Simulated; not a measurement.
# B3Ir2: what a guessed cell relaxes into, part 2 of 3

The task: take a trial cell of B3Ir2 to zero force and stress.

DFT PBE, scalar-relativistic, plane waves, PAW.

**4. Spin check on a coarse mesh**

input.yaml

```yaml
crystal:
  lattice:
    - [4.0275981315, 0.0, 0.0]
    - [0.0, 4.9179233671, 0.0]
    - [0.0, 0.0, 5.6031123494]
  atoms:
    - { symbol: B, position: [0.5, 0.5, 0.8538252391] }
    - { symbol: B, position: [0.5, 0.5, 0.1461747609] }
    - { symbol: B, position: [0.0, 0.5, 0.5] }
    - { symbol: Ir, position: [0.5, 0.0, 0.5], spin: 1.0 }
    - { symbol: Ir, position: [0.5, 0.5, 0.5], spin: 1.0 }
basis:
  ecutwfc: 420
kpoints:
  mp_grid: { grid: [4, 4, 4] }
hamiltonian:
  xc: pbe
scf:
  occupations: { method: gaussian, width: 0.1 }
  lower_state_search: "off"
output:
  forces: true
  stress: true
  eigenvalues: true
  populations: true
magnetization:
  spin_polarized: true
```

The run is started by

```bash
> dft run input.yaml --threads 1 --pin off --max-ram 2560MiB --backend cpu --events-out ev --progress --plain --runs-dir out
```

Output (excerpt; [...] marks lines left out):

```text
[...]
SCF converged after 23 iterations
Magnetization: 1.8681 μB (22.4341 up, 20.5659 down)
Absolute magnetization: 1.9048 μB (∫|ρ↑−ρ↓|, with the PAW one-centre terms)
Spin contamination: 0.0372 ħ² per cell (⟨S²⟩ above its minimum at these occupations)
[...]
        0.000000       3.263994       0.000000
       -0.000000       0.000000      -0.223576
  P = ⅓ Tr σ = 1.2436 GPa (12.436 kbar)
--- Band table (eV; the first three rows and the last of 54) ---
[... band rows left out ...]
[...]
--- Löwdin populations: 5 sites ---
  site symbol       q [e]    m [muB]
     0      B      3.2270     0.0824
     1      B      3.2270     0.0824
     2      B      3.4281     0.0027
     3     Ir     16.6362     1.5153
     4     Ir     16.2443     0.1718
  spilling = 0.005521 (of n_electrons = 43.000000)
```

Wall time 9.2 s (1 thread of Intel Xeon 6975P-C (Granite Rapids), shared host); peak memory 0.46 GiB.

Site by site:

```csv
atom,moment in the atom's sphere (μB),Löwdin electrons
B1,0.03,3.23
B2,0.03,3.23
B3,0.01,3.43
Ir4,1.24,16.64
Ir5,0.11,16.24
```

The Löwdin counts miss 0.24 of the 43 electrons, which the atomic orbitals do not span, so they are no charges.

The same cell is solved with trial moments on Ir. The largest site moment that stays is 1.24 μB and the cell's total 1.87 μB. The workflow keeps spin only above 0.25 μB on a site, so spin is kept from here on.

**5. Full relaxation**

The end of the coarse run is made exact in the group found at a tolerance of 0.06 Å and reduced to its primitive cell.

input.yaml

```yaml
crystal:
  lattice:
    - [4.0275981315, 0.0, 0.0]
    - [0.0, 4.9179233671, 0.0]
    - [0.0, 0.0, 5.6031123494]
  atoms:
    - { symbol: B, position: [0.5, 0.5, 0.8538252391] }
    - { symbol: B, position: [0.5, 0.5, 0.1461747609] }
    - { symbol: B, position: [0.0, 0.5, 0.5] }
    - { symbol: Ir, position: [0.5, 0.0, 0.5], spin: 1.36 }
    - { symbol: Ir, position: [0.5, 0.5, 0.5], spin: 0.12 }
basis:
  ecutwfc: 420
kpoints:
  mp_grid: { grid: [10, 8, 8] }
hamiltonian:
  xc: pbe
scf:
  occupations: { method: gaussian, width: 0.1 }
output:
  forces: true
  stress: true
  eigenvalues: true
  populations: true
  write_density: true
  write_potential: true
  elf: true
  volumetric_format: npy
magnetization:
  spin_polarized: true
relax:
  adjacent_minimum: "off"
  f_tol: 0.01
  max_steps: 80
  cell: { stress_tol: 0.05 }
```

The run is started by

```bash
> dft run input.yaml --threads 1 --pin off --max-ram 2560MiB --backend cpu --events-out ev --progress --plain --runs-dir out
```

Output:

```text
Warning: RAYON_NUM_THREADS=1 ignored (pool sized by the plan → 1); use --threads N
[... 9 set-up lines as earlier in the session ...]
Crystal: 5 atoms, lattice volume = 110.983 Å³
Basis set: ecut = 420 eV, 2187 PW (Γ), exchange–correlation on 54×72×80 points (8 copies of the dense FFT grid, shifted against one another)
Bands: 28, of which v1, the nominal top of the filled ones, is band 22 counted from 1 (21 counted from 0)
[... 1 set-up line as earlier in the session ...]
Space group: Pmmm (ITA 47), of the structure as read, at distance tolerance 4.8e-5 Å
Magnetic group: BNS 47.249 (UNI 347), of the structure as read, at distance tolerance 4.8e-5 Å
k-points: 150 of 640
[... 5 set-up lines as earlier in the session ...]
Initial density: superposition of atomic densities (chi_scale 0.1, normalization cell)
Starting moments: Σ|m| = 1.48 μB on 2 of 5 sites
[... 2 set-up lines as earlier in the session ...]
SCF iter   1: F=—  HF=-24330.406443 eV  |F-HF|=—  |Δ(HF+E_count)|=         —  Δρ=3.20e-2 (↑3.20e-2 ↓3.12e-2)  dr2=4.19e0  dr2_m=2.06e-2  M=1.572 μB ∫|m|=1.581 μB  β_m=0.30  ethr=3.10e-3  ⟨swp⟩=5.9  Hψ=34561  notcnv=0
Mixer restart at iter 1: flushing history
preconditioner: auto → Kerker (q_TF=auto, 2.329 Å⁻¹)  [metal: Δε(μ)=0.003 eV  Ē_g=6.162 eV  σ=0.100 eV  W_gap=0.02  n_scr=28 (ndim 8)  ℏωp=18.3 eV  f_vac=0.146  D(μ)=8.24/eV (n_scr^D=90)]
spin=Collinear: Kerker preconditioning applied to the charge; magnetization (m = ρ↑ − ρ↓) channel mixes plain (no charge-response kernel on spin).
SCF iter   2: F=—  HF=-24329.629186 eV  |F-HF|=—  |Δ(HF+E_count)|=   7.77e-1  Δρ=2.22e-2 (↑2.21e-2 ↓2.22e-2)  dr2=1.82e0  dr2_m=1.11e-2  M=1.588 μB ∫|m|=1.603 μB  β_m=0.55  ethr=3.10e-3  ⟨swp⟩=2.0  Hψ=12034  notcnv=0  defer=276
SCF iter   3: F=—  HF=-24329.553510 eV  |F-HF|=—  |Δ(HF+E_count)|=   7.57e-2  Δρ=1.04e-2 (↑8.46e-3 ↓1.04e-2)  dr2=6.96e-1  dr2_m=1.86e-2  M=1.647 μB ∫|m|=1.669 μB  β_m=0.77  ethr=3.10e-3  ⟨swp⟩=2.1  Hψ=13534  notcnv=0  defer=295
SCF iter   4: F=—  HF=-24329.516367 eV  |F-HF|=—  |Δ(HF+E_count)|=   3.71e-2  Δρ=3.82e-3 (↑2.73e-3 ↓3.82e-3)  dr2=9.38e-2  dr2_m=2.62e-3  M=1.725 μB ∫|m|=1.749 μB  β_m=0.89  ethr=1.62e-3  ⟨swp⟩=2.3  Hψ=14381  notcnv=0  defer=340
SCF iter   5: F=—  HF=-24329.521907 eV  |F-HF|=—  |Δ(HF+E_count)|=         —  Δρ=3.26e-3 (↑2.42e-3 ↓3.26e-3)  dr2=2.65e-2  dr2_m=5.71e-3  M=1.897 μB ∫|m|=1.920 μB  β_m=0.89  ethr=2.18e-4  ⟨swp⟩=2.3  Hψ=12958  notcnv=0  defer=339
Mixer restart at iter 5: flushing history
SCF iter   6: F=—  HF=-24329.529935 eV  |F-HF|=—  |Δ(HF+E_count)|=   8.03e-3  Δρ=1.61e-3 (↑1.61e-3 ↓1.31e-3)  dr2=1.23e-2  dr2_m=1.48e-3  M=1.951 μB ∫|m|=1.975 μB  β_m=0.94  ethr=6.16e-5  ⟨swp⟩=2.2  Hψ=11812  notcnv=0  defer=339
SCF iter   7: F=—  HF=-24329.533132 eV  |F-HF|=—  |Δ(HF+E_count)|=   3.20e-3  Δρ=8.57e-4 (↑8.57e-4 ↓7.92e-4)  dr2=5.06e-3  dr2_m=3.83e-4  M=1.985 μB ∫|m|=2.011 μB  β_m=0.97  ethr=2.86e-5  ⟨swp⟩=1.2  Hψ=9771  notcnv=0  defer=333
SCF iter   8: F=—  HF=-24329.537607 eV  |F-HF|=—  |Δ(HF+E_count)|=   4.48e-3  Δρ=4.76e-4 (↑3.26e-4 ↓4.76e-4)  dr2=1.30e-3  dr2_m=1.02e-4  M=2.016 μB ∫|m|=2.043 μB  β_m=0.99  ethr=1.18e-5  ⟨swp⟩=2.0  Hψ=12609  notcnv=0  defer=334
SCF iter   9: F=—  HF=-24329.538690 eV  |F-HF|=—  |Δ(HF+E_count)|=   1.08e-3  Δρ=2.42e-4 (↑2.42e-4 ↓1.14e-4)  dr2=2.29e-4  dr2_m=1.21e-5  M=2.008 μB ∫|m|=2.034 μB  β_m=0.99  ethr=3.03e-6  ⟨swp⟩=2.0  Hψ=11364  notcnv=0  defer=333
SCF iter  10: F=—  HF=-24329.539042 eV  |F-HF|=—  |Δ(HF+E_count)|=   3.52e-4  Δρ=1.41e-4 (↑9.98e-5 ↓1.41e-4)  dr2=4.61e-5  dr2_m=9.72e-6  M=2.004 μB ∫|m|=2.030 μB  β_m=1.00  ethr=5.32e-7  ⟨swp⟩=2.0  Hψ=12602  notcnv=0  defer=333
SCF iter  11: F=—  HF=-24329.539122 eV  |F-HF|=—  |Δ(HF+E_count)|=   8.03e-5  Δρ=4.79e-5 (↑2.69e-5 ↓4.79e-5)  dr2=7.14e-6  dr2_m=7.66e-7  M=2.000 μB ∫|m|=2.025 μB  β_m=1.00  ethr=1.07e-7  ⟨swp⟩=2.0  Hψ=12587  notcnv=0  defer=332
SCF iter  12: F=—  HF=-24329.539133 eV  |F-HF|=—  |Δ(HF+E_count)|=   1.06e-5  Δρ=1.46e-5 (↑1.08e-5 ↓1.46e-5)  dr2=5.85e-7  dr2_m=1.00e-7  M=1.998 μB ∫|m|=2.023 μB  β_m=1.00  ethr=1.66e-8  ⟨swp⟩=2.0  Hψ=12488  notcnv=0  defer=332
SCF iter  13: F=—  HF=-24329.539134 eV  |F-HF|=—  |Δ(HF+E_count)|=   1.07e-6  Δρ=3.96e-6 (↑3.63e-6 ↓3.96e-6)  dr2=1.34e-7  dr2_m=4.74e-9  M=1.998 μB ∫|m|=2.024 μB  β_m=1.00  ethr=1.36e-9  ⟨swp⟩=2.0  Hψ=12509  notcnv=0  defer=332
SCF iter  14: F=-24329.539134 eV  HF=-24329.539134 eV  |F-HF|=2.56e-8  |Δ(HF+E_count)|=   1.39e-7  Δρ=3.44e-6 (↑3.44e-6 ↓2.25e-6)  dr2=7.59e-8  dr2_m=2.37e-9  M=1.998 μB ∫|m|=2.024 μB  ethr=2.33e-10  ⟨swp⟩=11.1  Hψ=54530  notcnv=0
SCF 1 converged in 14 iterations: F = -24329.539134 eV  dr2 = 7.59e-8
relax step   1: F+E_penalty+E_count = -24329.53913370 eV  Δ(F+E_penalty+E_count) = +0.000e0 eV  max|allowed force component| = 9.543e-2 eV/Å  Δτ_max = 0.0000 Å  P = +1.604 GPa  Ω = 110.983 Å³  (14 SCF iters, dr2 threshold 1.00e-7 eV, accepted)
[... 25 lines left out ...]
relax step   2: F+E_penalty+E_count = -24329.60122679 eV  Δ(F+E_penalty+E_count) = -6.209e-2 eV  max|allowed force component| = 3.021e-1 eV/Å  Δτ_max = 0.0013 Å  P = -0.053 GPa  Ω = 114.313 Å³  energy of the carried Pulay correction = -1.635e-3 eV  (15 SCF iters, dr2 threshold 5.00e-7 eV, accepted)
[... 18 lines left out ...]
relax step   3: F+E_penalty+E_count = -24329.60454344 eV  Δ(F+E_penalty+E_count) = -3.317e-3 eV  max|allowed force component| = 7.789e-2 eV/Å  Δτ_max = 0.0047 Å  P = -0.190 GPa  Ω = 114.824 Å³  energy of the carried Pulay correction = -1.882e-3 eV  (13 SCF iters, dr2 threshold 5.00e-7 eV, accepted)
[... 15 lines left out ...]
relax step   4: F+E_penalty+E_count = -24329.60558882 eV  Δ(F+E_penalty+E_count) = -1.045e-3 eV  max|allowed force component| = 7.246e-3 eV/Å  Δτ_max = 0.0011 Å  P = +0.005 GPa  Ω = 114.499 Å³  energy of the carried Pulay correction = -1.725e-3 eV  (10 SCF iters, dr2 threshold 5.00e-7 eV, accepted)
[... 18 lines left out ...]
relax step   5: F+E_penalty+E_count = -24329.60747224 eV  Δ(F+E_penalty+E_count) = -1.883e-3 eV  max|allowed force component| = 7.225e-3 eV/Å  Δτ_max = 0.0000 Å  P = +0.012 GPa  Ω = 114.499 Å³  stress off target by 3.52e-2 GPa  SCF on the basis re-selected at this cell (its energy is not comparable with the rows above)  (14 SCF iters)
basis re-selected at this cell: Δ(F+E_penalty+E_count) = -1.883e-3 eV, ΔP = +0.007 GPa vs the last step (what re-selecting the basis moved, of the pressure what is left beyond the Pulay correction that the steps carried, after the strain that the cell walked since its last selection, with what the two solves' SCF thresholds leave and, on support functions, any second-order correction that the steps lacked; it is no measure of the basis error at this ecutwfc). This SCF's stress stands 3.52e-2 GPa from its target on what of the cell is left free (relax.cell.stress_tol is 5.00e-2 GPa) and its largest allowed force component is 7.23e-3 eV/Å (relax.f_tol is 1.00e-2 eV/Å): within both
SCF converged after 14 iterations
Magnetization: 2.5368 μB (22.7684 up, 20.2316 down)
Absolute magnetization: 2.5840 μB (∫|ρ↑−ρ↓|, with the PAW one-centre terms)
Spin contamination: 0.0524 ħ² per cell (⟨S²⟩ above its minimum at these occupations)
Per-site moments (μB) at R_I (Å): [(0.0325539714650438, 0.6798778487943503), (0.03255397146504385, 0.6798778487943503), (0.015903481055026602, 0.8304795868859095), (1.7715039483810864, 1.0492392972125177), (0.15953653304244614, 0.8129319922234879)]
Free energy (F): -24329.607472 eV
Harris-Foulkes:  -24329.607472 eV  (|F-HF|=1.46e-11)
Internal energy: -24329.579950 eV  (E = F + TS)
E sigma→0 (E₀):  -24329.593711 eV
Entropy (-TS):   -0.027523 eV (-5.505 meV/atom)
Fermi energy:    5.239399 eV
--- Per-component energies (eV) ---
  E_band       = -824.585938
  E_kinetic    = 1362.239034
  E_local      = -6253.639638  (includes V_loc(G=0)·N_el)
  E_nonlocal   = 189.039491
  E_hartree    = 2524.032879
  E_xc         = -619.583088
  E_vxc        = -697.111312  (∫ρ·V_xc dr)
  E_paw        = -18683.414070  (= ΣΔE_a)
  E_vpaw       = -473.179123  (= ΣTr[D̂ρ^β])
  E_aug_tail   = 0.000129  (compensation charges beyond the density's cutoff)
  E_ewald      = -2848.254686
  E_smearing   = -0.027523  (= −TS)
  E_closure    = 0.000000  (closes the sum)
  Σ components = -24329.607472   (vs F -24329.607472, Δ=0.00e0)
--- Forces (eV/Å), atoms counted from 1 ---
  atom   1  B     -0.00000000     0.00000000    -0.00722527
  atom   2  B      0.00000000    -0.00000000     0.00722527
  atom   3  B      0.00000000     0.00000000     0.00000000
  atom   4  Ir     0.00000000    -0.00000000     0.00000000
  atom   5  Ir     0.00000000     0.00000000     0.00000000
  max |Σ_I F_I| component: 8.67e-19 eV/Å
--- Stress (GPa, compression-positive) ---
       -0.010617       0.000000      -0.000000
        0.000000       0.010042       0.000000
       -0.000000       0.000000       0.035194
  P = ⅓ Tr σ = 0.0115 GPa (0.115 kbar)
--- Band table (eV; the first three rows and the last of 300) ---
  k-point 0 ↑: bands = ["-87.4241", "-86.5013", "-44.4672", "-44.4647", "-44.4241", "-43.6643", "-43.3450", "-43.2101", "-4.1378", "-2.4060", "-0.5792", "0.0720", "0.6828", "1.2066", "1.4544", "1.7394", "3.3692", "3.8223", "4.1055", "4.2043", "4.3447", "4.9325", "5.0818", "6.5299", "7.2482", "7.9674", "10.0727", "11.0466"]
[... 3 lines left out ...]
--- Relaxed structure (4 steps of the walk, 4 accepted, 1 SCFs on fresh bases) ---
  F+E_penalty+E_count = -24329.60747224 eV   max|allowed force component| = 7.225e-3 eV/Å   (the final SCF, on the basis selected at the relaxed cell)
  cell:  # Å, volume = 114.4992 Å³
    - [4.0265676939922885, -2.0983482279582448e-33, 4.5195192602177584e-33]
    - [-2.56220095591946e-33, 5.0872208349697825, 1.9709238122457386e-33]
    - [7.073395860922659e-33, 2.2455224955310026e-33, 5.589677171494124]
  atoms:
    - { symbol: B, position: [0.5, 0.5, 0.8525685228517966] }
    - { symbol: B, position: [0.5, 0.5, 0.14743147714820348] }
    - { symbol: B, position: [-2.0497028270581898e-35, 0.5, 0.5000000000000001] }
    - { symbol: Ir, position: [0.5, 0.0, 0.5000000000000001] }
    - { symbol: Ir, position: [0.5, 0.5, 0.5000000000000001] }
--- Löwdin populations: 5 sites ---
  site symbol       q [e]    m [muB]
     0      B      3.2321     0.0729
     1      B      3.2321     0.0729
     2      B      3.4230     0.0129
     3     Ir     16.5961     2.1395
     4     Ir     16.2856     0.2312
  spilling = 0.005378 (of n_electrons = 43.000000)
```

Run time: 3.4 min. Hardware: 1 thread of Intel Xeon 6975P-C (Granite Rapids), shared host; peak memory 0.93 GiB.

Step by step:

| step | energy from step 1 (eV/cell) | largest force component (eV/Å) | pressure (GPa) | volume (Å³) |
| --- | --- | --- | --- | --- |
| 1 | 0.0000 | 0.0954 | 1.60 | 110.98 |
| 2 | -0.0621 | 0.3021 | -0.05 | 114.31 |
| 3 | -0.0654 | 0.0779 | -0.19 | 114.82 |
| 4 | -0.0665 | 0.0072 | 0.00 | 114.50 |
| 5 | -0.0683 | 0.0072 | 0.01 | 114.50 |

Step 1 is the start. Step 5 repeats the geometry before it on a plane-wave basis chosen anew for that cell, so its energy need not be comparable with the rows above.

|  | before | after | change |
| --- | --- | --- | --- |
| a (Å) | 4.028 | 4.027 | 0.0 % |
| b (Å) | 4.918 | 5.087 | +3.4 % |
| c (Å) | 5.603 | 5.590 | -0.2 % |
| volume (Å³/atom) | 22.20 | 22.90 | +3.2 % |
| shortest distance (Å) | 1.638 | 1.648 | +0.6 % |
| space group (0.01 Å) | Pmmm | Pmmm | same |

Forces and stress were held to the start's 8 operations: a distortion of lower symmetry was not tested.

Site by site:

```csv
atom,moment in the atom's sphere (μB),Löwdin electrons
B1,0.03,3.23
B2,0.03,3.23
B3,0.02,3.42
Ir4,1.77,16.60
Ir5,0.16,16.29
```

The Löwdin counts miss 0.23 of the 43 electrons, which the atomic orbitals do not span, so they are no charges.

Density in a lattice plane of the grid's cell (edges 4.03 and 5.59 Å, at 0.500 of the third edge), which holds B and Ir.

Ten even steps from '0' (0.01 e/Å³) to '9' (8.98 e/Å³):
```
000000001110000000
000000000000000000
000000000000000000
000000000000000000
000000001110000000
000000001110000000
000000011211000000
000000135553100000
000001368986310000
000111479997411100
000001368986310000
000000135553100000
000000011211000000
000000001110000000
000000001110000000
000000000000000000
000000000000000000
000000000000000000
000000001110000000
000000001110000000
```
Columns run along the first of these edges and rows up along the second, over one cell in 18 and 20 even steps from the bottom left corner. Atoms in the plane (fractional): B at (0.50, 0.85), B at (0.50, 0.15), B at (1.00, 0.50), Ir at (0.50, 0.50).

ELF in the same plane.

Values, 12 rows by 8 columns:
```
0.01 0.09 0.44 0.64 0.67 0.64 0.44 0.09
0.03 0.15 0.48 0.30 0.07 0.30 0.48 0.15
0.16 0.34 0.66 0.84 0.86 0.84 0.66 0.34
0.44 0.62 0.47 0.38 0.40 0.38 0.47 0.62
0.16 0.78 0.40 0.57 0.65 0.57 0.40 0.78
0.00 0.78 0.42 0.66 0.31 0.66 0.42 0.78
0.16 0.78 0.40 0.57 0.65 0.57 0.40 0.78
0.44 0.62 0.47 0.38 0.40 0.38 0.47 0.62
0.16 0.34 0.66 0.84 0.86 0.84 0.66 0.34
0.03 0.15 0.48 0.30 0.07 0.30 0.48 0.15
0.01 0.09 0.44 0.64 0.67 0.64 0.44 0.09
0.01 0.10 0.64 0.95 0.99 0.95 0.64 0.10
```
Columns run along the first of these edges and rows up along the second, over one cell in 8 and 12 even steps from the bottom left corner. Atoms in the plane (fractional): B at (0.50, 0.85), B at (0.50, 0.15), B at (1.00, 0.50), Ir at (0.50, 0.50).

Both are smooth fields of the valence electrons: close to the nuclei they are not physical.

Spin density (up less down) in a lattice plane of the grid's cell (edges 4.03 and 5.59 Å, at 0.500 of the third edge), which holds B and Ir.

Values in e/Å³, 12 rows by 8 columns:
```
0.00 0.00 0.01 0.01 0.01 0.01 0.01 0.00
0.00 0.00 0.01 0.03 0.02 0.03 0.01 0.00
0.00 0.00 0.01 0.03 0.05 0.03 0.01 0.00
0.01 0.01 0.01 0.01 0.01 0.01 0.01 0.01
0.01 0.01 0.00 0.00 0.01 0.00 0.00 0.01
0.00 0.00 0.00 0.01 0.07 0.01 0.00 0.00
0.01 0.01 0.00 0.00 0.01 0.00 0.00 0.01
0.01 0.01 0.01 0.01 0.01 0.01 0.01 0.01
0.00 0.00 0.01 0.03 0.05 0.03 0.01 0.00
0.00 0.00 0.01 0.03 0.02 0.03 0.01 0.00
0.00 0.00 0.01 0.01 0.01 0.01 0.01 0.00
0.00 0.00 0.00 0.01 0.01 0.01 0.00 0.00
```
Columns run along the first of these edges and rows up along the second, over one cell in 8 and 12 even steps from the bottom left corner. Atoms in the plane (fractional): B at (0.50, 0.85), B at (0.50, 0.15), B at (1.00, 0.50), Ir at (0.50, 0.50).

Outside the cores ELF peaks at 0.99 on the B–B line, 0.8 Å from B; 0.87 in the shell around B, 0.6 Å from B.

[end of part 2 of 3]
